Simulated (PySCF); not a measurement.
# C₅H₆O₄: a tour of settings, part 2 of 2

PySCF 2.14.0. Atoms count from 0.

## Step 5: Spin-spin couplings: r2SCAN/ANO-RCC-VDZP

Job settings and geometry (Å):

```
{"job": {"kind": "j", "xc": "r2SCAN", "basis": "ANO-RCC-VDZP", "scf": {"diis": false, "max_cycle": 99}}, "charge": 0, "multiplicity": 1}
C     -1.348991    -0.270288     2.025393
C     -0.876189    -0.030620     0.804140
C     -1.810123     0.090246    -0.351048
O     -2.884529    -0.446483    -0.410355
O     -1.345801     0.895919    -1.307958
C      0.594631     0.121096     0.584041
O      1.359375     0.530753     1.418039
O      0.959062    -0.294311    -0.628599
C      2.345505    -0.212114    -0.925578
H     -2.406115    -0.389371     2.194741
H     -0.681550    -0.347556     2.867145
H     -1.977783     0.944778    -2.043012
H      2.919131    -0.827425    -0.229285
H      2.689669     0.820738    -0.846915
H      2.459293    -0.577373    -1.942455
```

Method: r2SCAN/ANO-RCC-VDZP indirect spin-spin coupling, non-relativistic, gas phase.

Output:

```text
final grid: 133104 points
cycle   1  E = -494.6266923414  dE =  1.611e+00  |g| = 1.268e+00  |ddm| = 5.586e+00
cycle   2  E = -493.0695307162  dE =  1.557e+00  |g| = 2.987e+00  |ddm| = 3.617e+00
cycle   3  E = -490.8646246855  dE =  2.205e+00  |g| = 4.206e+00  |ddm| = 5.563e+00
cycle   4  E = -466.0719027839  dE =  2.479e+01  |g| = 8.542e+00  |ddm| = 1.365e+01
cycle   5  E = -414.0377224019  dE =  5.203e+01  |g| = 1.279e+01  |ddm| = 3.268e+01
cycle   6  E = -394.5994603274  dE =  1.944e+01  |g| = 1.366e+01  |ddm| = 3.506e+01
cycle   7  E = -347.4405518666  dE =  4.716e+01  |g| = 1.333e+01  |ddm| = 4.576e+01
cycle   8  E = -313.3531276975  dE =  3.409e+01  |g| = 1.707e+01  |ddm| = 4.735e+01
cycle   9  E = -129.6996171302  dE =  1.837e+02  |g| = 1.873e+01  |ddm| = 7.229e+01
cycle  10  E = -235.4689620401  dE = -1.058e+02  |g| = 1.610e+01  |ddm| = 1.012e+02
[... 79 cycles left out ...]
cycle  90  E = -235.0849064744  dE = -7.684e+01  |g| = 1.608e+01  |ddm| = 1.020e+02
cycle  91  E = -158.2455476827  dE =  7.684e+01  |g| = 1.811e+01  |ddm| = 1.020e+02
cycle  92  E = -235.0849064744  dE = -7.684e+01  |g| = 1.608e+01  |ddm| = 1.020e+02
cycle  93  E = -158.2455476827  dE =  7.684e+01  |g| = 1.811e+01  |ddm| = 1.020e+02
cycle  94  E = -235.0849064744  dE = -7.684e+01  |g| = 1.608e+01  |ddm| = 1.020e+02
cycle  95  E = -158.2455476827  dE =  7.684e+01  |g| = 1.811e+01  |ddm| = 1.020e+02
cycle  96  E = -235.0849064744  dE = -7.684e+01  |g| = 1.608e+01  |ddm| = 1.020e+02
cycle  97  E = -158.2455476827  dE =  7.684e+01  |g| = 1.811e+01  |ddm| = 1.020e+02
cycle  98  E = -235.0849064744  dE = -7.684e+01  |g| = 1.608e+01  |ddm| = 1.020e+02
cycle  99  E = -158.2455476827  dE =  7.684e+01  |g| = 1.811e+01  |ddm| = 1.020e+02
SCF not converged, last energy = -158.2455476827
```

Run time: 8.5 min. Hardware: 1 thread of Arm Neoverse V2, shared host; peak memory 0.5 GiB.

**What went wrong.** The SCF swings between two densities 76.84 Eh apart: plain iteration without DIIS overshoots. The remedy is to turn DIIS on. Numbers printed on the way are no properties of the molecule.

## Step 6: Spin-spin couplings: PBE0/6-31G

Same as in step 5 but for these lines:

```diff
@@ -1,2 +1,2 @@
-{"job": {"kind": "j", "xc": "r2SCAN", "basis": "ANO-RCC-VDZP", "scf": {"diis": false, "max_cycle": 99}}, "charge": 0, "multiplicity": 1}
+{"job": {"kind": "j", "xc": "PBE0", "basis": "6-31G", "scf": {"conv": 1e-08, "level_shift": 0.3}}, "charge": 0, "multiplicity": 1}
 C     -1.348991    -0.270288     2.025393
```

Level: PBE0/6-31G indirect spin-spin coupling, non-relativistic, gas phase.

Output:

```text
final grid: 133104 points
cycle   1  E = -493.8884513757  dE =  2.070e+00  |g| = 1.350e+00  |ddm| = 3.986e+00
cycle   2  E = -493.8956982511  dE = -7.247e-03  |g| = 1.527e+00  |ddm| = 2.865e+00
cycle   3  E = -494.2744025516  dE = -3.787e-01  |g| = 4.243e-01  |ddm| = 9.941e-01
cycle   4  E = -494.3063632744  dE = -3.196e-02  |g| = 1.358e-01  |ddm| = 3.583e-01
cycle   5  E = -494.3101976848  dE = -3.834e-03  |g| = 2.154e-02  |ddm| = 1.485e-01
cycle   6  E = -494.3103531622  dE = -1.555e-04  |g| = 7.557e-03  |ddm| = 3.798e-02
cycle   7  E = -494.3103729522  dE = -1.979e-05  |g| = 2.792e-03  |ddm| = 1.147e-02
cycle   8  E = -494.3103756987  dE = -2.747e-06  |g| = 1.112e-03  |ddm| = 4.911e-03
cycle   9  E = -494.3103762031  dE = -5.044e-07  |g| = 4.823e-04  |ddm| = 2.435e-03
cycle  10  E = -494.3103763242  dE = -1.210e-07  |g| = 1.734e-04  |ddm| = 9.941e-04
cycle  11  E = -494.3103763528  dE = -2.868e-08  |g| = 8.862e-05  |ddm| = 5.079e-04
cycle  12  E = -494.3103763608  dE = -7.983e-09  |g| = 5.062e-05  |ddm| = 2.407e-04
level shift removed, Fock matrix diagonalised once more
converged SCF energy = -494.3103763608

Indirect spin-spin couplings (Hz)
  i      j    bonds     total        FC       PSO       DSO        SD
  0 C    9 H    1    173.401   172.927    -0.316     0.790         -
  0 C   10 H    1    173.389   172.915    -0.318     0.792         -
  0 C   11 H    4      0.827     1.121     0.195    -0.489         -
  0 C   12 H    5      0.252     0.377     0.053    -0.178         -
  0 C   13 H    5      0.244     0.415     0.087    -0.258         -
  1 C    9 H    2     -9.409    -7.505    -1.650    -0.254         -
  1 C   10 H    2     -9.133    -7.230    -1.655    -0.248         -
  1 C   11 H    3      8.058     8.590     0.097    -0.629         -
  1 C   12 H    4     -0.996    -0.847     0.062    -0.211         -
  1 C   13 H    4     -1.083    -0.923     0.061    -0.222         -
  1 C   14 H    4     -0.639    -0.458     0.089    -0.270         -
  2 C    9 H    3      7.574     7.544    -0.178     0.208         -
  2 C   10 H    3     12.142    12.363     0.106    -0.327         -
  2 C   11 H    2     -4.419    -2.687    -1.365    -0.368         -
  3 O    9 H    4      0.679     0.666     0.155    -0.143         -
  3 O   10 H    4      0.714     0.679    -0.156     0.191         -
  3 O   11 H    3      2.621     0.109     2.521    -0.008         -
  4 O   10 H    4     -1.598    -1.615    -0.169     0.185         -
  4 O   11 H    1    -68.474   -59.647    -8.194    -0.633         -
  5 C    9 H    3     11.985    12.204     0.094    -0.313         -
  5 C   10 H    3      7.559     7.515    -0.190     0.235         -
  5 C   11 H    4     -0.591    -0.284     0.104    -0.412         -
  5 C   12 H    3      1.517     1.805    -0.336     0.048         -
  5 C   13 H    3      1.858     2.136    -0.339     0.062         -
  5 C   14 H    3      8.296     8.790     0.015    -0.509         -
  6 O    9 H    4      0.634     0.592    -0.143     0.185         -
  6 O   10 H    4      0.589     0.592     0.149    -0.152         -
  6 O   11 H    5      0.220     0.015    -0.038     0.243         -
  6 O   12 H    4     -0.399    -0.615     0.317    -0.102         -
  6 O   13 H    4     -0.424    -0.635     0.315    -0.104         -
  7 O    9 H    4     -1.503    -1.517    -0.151     0.165         -
  7 O   12 H    2     -1.153    -0.629    -0.570     0.046         -
  7 O   13 H    2     -0.969    -0.446    -0.566     0.043         -
  7 O   14 H    2    -13.590   -13.002    -0.591     0.004         -
  8 C    9 H    5      0.194     0.383     0.109    -0.299         -
  8 C   11 H    6     -0.233    -0.029     0.084    -0.288         -
  8 C   12 H    1    156.267   155.048     0.332     0.887         -
  8 C   13 H    1    156.940   155.725     0.324     0.890         -
  8 C   14 H    1    156.388   155.200     0.350     0.839         -
  9 H   10 H    2     -7.487    -5.593     1.271    -3.165         -
  9 H   11 H    5     -0.801     0.177     0.437    -1.415         -
  9 H   12 H    6     -0.855    -0.250     0.324    -0.930         -
  9 H   13 H    6     -0.958    -0.273     0.379    -1.064         -
  9 H   14 H    6     -0.623     0.046     0.358    -1.028         -
 10 H   12 H    6     -0.416    -0.203     0.079    -0.293         -
 10 H   13 H    6     -0.737    -0.224     0.277    -0.789         -
 10 H   14 H    6     -0.652     0.012     0.346    -1.010         -
 11 H   12 H    7     -0.880     0.061     0.445    -1.386         -
 11 H   13 H    7     -0.662     0.016     0.238    -0.916         -
 11 H   14 H    7     -0.427     0.009     0.140    -0.576         -
 12 H   13 H    2    -18.820   -17.642     0.901    -2.079         -
 12 H   14 H    2    -17.415   -15.934     0.954    -2.435         -
 13 H   14 H    2    -17.612   -16.137     0.946    -2.422         -
```

Wall time 8.6 s (1 thread of Arm Neoverse V2, shared host); peak memory 0.6 GiB.

The basis is not made for couplings: without tight functions at the nuclei these values are rough.

A choice of the couplings up to four bonds, sorted by the number of bonds, with means over like pairs; isotopes 13C, 1H, 17O:

| pair | bonds | J (Hz) | Fermi contact (Hz) | dihedral (°) |
| --- | --- | --- | --- | --- |
| C0–H9 | 1 | 173.4 | 172.9 | – |
| C0–H10 | 1 | 173.4 | 172.9 | – |
| C8–H12 | 1 | 156.5 | 155.3 | – |
| O4–H11 | 1 | -68.5 | -59.6 | – |
| H12–H13 | 2 | -17.9 | -16.6 | – |
| C1–H9 | 2 | -9.4 | -7.5 | – |
| C1–H10 | 2 | -9.1 | -7.2 | – |
| H9–H10 | 2 | -7.5 | -5.6 | – |
| O7–H12 | 2 | -5.2 | -4.7 | – |
| C2–H11 | 2 | -4.4 | -2.7 | – |
| C2–H10 | 3 | 12.1 | 12.4 | -179 |
| C5–H9 | 3 | 12.0 | 12.2 | -180 |
| C1–H11 | 3 | 8.1 | 8.6 | 180 |
| C2–H9 | 3 | 7.6 | 7.5 | 1 |
| C5–H10 | 3 | 7.6 | 7.5 | 1 |
| C5–H12 | 3 | 3.9 | 4.2 | – |
| O3–H11 | 3 | 2.6 | 0.1 | -2 |
| O4–H10 | 4 | -1.6 | -1.6 | – |
| O7–H9 | 4 | -1.5 | -1.5 | – |

The spin-dipole term was not solved, so all couplings lack that part.

The response was solved for the nuclei of H alone, so couplings that need other nuclei can be missing.

Quadrupole couplings from the field gradients of the same density:

| atom | isotope | eQq/h (MHz) | η |
| --- | --- | --- | --- |
| O7 | 17O | -10.0 | 0.41 |
| O6 | 17O | 9.873 | 0.01 |
| O3 | 17O | 9.769 | 0.02 |
| O4 | 17O | -9.600 | 0.50 |

Shifts (PBE0/STO-3G, unscaled) and these couplings together give the proton spectrum at 500 MHz below.

¹H NMR δ 6.55 (m, 1H), 6.51 (m, 1H), 6.22 (br s, 1H), 3.12 (s, 3H).

## Step 7: Run by run: NMR shifts

Isotropic shieldings (ppm) of some atoms, chosen among heavy atoms and hydrogens apart, means over like atoms, with basis size and wall time:

| run | C2 | C5 | H11 | H12 | O6 | O3 | O7 | functions | time |
| --- | --- | --- | --- | --- | --- | --- | --- | --- | --- |
| PBE0/STO-3G | 120.3 | 120.8 | 26.80 | 29.90 | -67.1 | -58.6 | 241.5 | 51 | 4.4 s |
| KT3/MINI | 114.3 | 114.2 | 22.92 | 26.52 | -133.4 | -123.7 | 183.8 | 51 | 9.9 s |
| PBE0/cc-pVDZ in acetone | 36.4 | 34.4 | 25.08 | 27.77 | -39.8 | -35.6 | 159.2 | 156 | 15 s |

## Step 8: Results

What follows sums up all 2 parts.

| quantity | value |
| --- | --- |
| ¹³C shifts against TMS (PBE0/STO-3G) | 115.8, 115.3, 112.4, 111.2, 48.8 ppm |
| ¹H shifts against TMS (PBE0/STO-3G, means over atoms taken as alike) | 6.55, 6.51, 6.22, 3.12 ppm |
| ¹⁷O shifts against H2O (PBE0/STO-3G) | 410.6, 402.1, 126.7, 102.0 ppm |
| largest coupling of the table (PBE0/6-31G) | ¹J(C,H) C0–H9, 173.4 Hz |
| range of the shielding of O6 | -133.4 to -39.8 ppm |
| property runs in this session | 5, of which 1 failed and 2 gave unsound results |

Single values in the summary come from the first run of each kind that ended normally (PBE0/STO-3G; PBE0/6-31G), which need not be the best level. A minimal basis gives no usable values, so read them as a test of settings alone. In the run at PBE0/6-31G, the largest coupling of the table is C0–H9, 173.4 Hz, of which the Fermi-contact term gives 172.9 Hz. Couplings across rotatable bonds belong to this one conformer; where others are populated, the observed values are averages. The acid proton is that of the lone molecule; in solution hydrogen bonds move it to about 10 to 13 ppm. In ppm, O6 moves most: its shielding spreads over 93.5 ppm, from -133.4 (KT3/MINI) to -39.8 (PBE0/cc-pVDZ in acetone). A minimal basis is unusable for shieldings, so that end is no result. Couplings from bases without tight functions are rough.
